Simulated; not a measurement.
# Zn3F2: what a guessed cell relaxes into, part 4 of 4

Aim: relax a trial structure of Zn3F2 and see where it ends.

DFT PBE, scalar-relativistic, plane waves, PAW.

### Step 7. What came out

The summary covers parts 1 to 4. Changes of volume or cell count from the first structure of part 1.

| quantity | value |
| --- | --- |
| symmetry at the end (tolerance 0.05 Å) | space group R-3m (No. 166) |
| conventional cell | a = 3.046 Å, b = 3.046 Å, c = 33.471 Å, α = 90.00°, β = 90.00°, γ = 120.00° |
| volume | 17.92 Å³/atom |
| energy over the elements (uncorrected; H, N, O, F and Cl as molecules) | -1.14 eV/atom |
| gap on the mesh | none (metal) |

The space group R-3m (No. 166) is kept, and the volume per atom grows by 63.0 % from the first guess. A negative formation energy is needed for stability but isn't enough; other structures and compounds were not set against it here. No finished test with a distortion of lower symmetry is shown, so the end may be a saddle point. A spin-polarised run here lost its starting moments, which speaks against magnetism, though one start doesn't rule it out. Other magnetic orders were not searched.

Wall time of the runs with 5 atoms in the input, where recorded: PBE single point (3 runs), 3.2 to 19 s each; PBE cell relaxation (2 runs), 2.8 to 6.6 min each. They ran on one thread of Intel Xeon at 2.7 GHz. The times give a sense of scale, and aren't a controlled comparison. The hosts were shared, and the program was a development build.
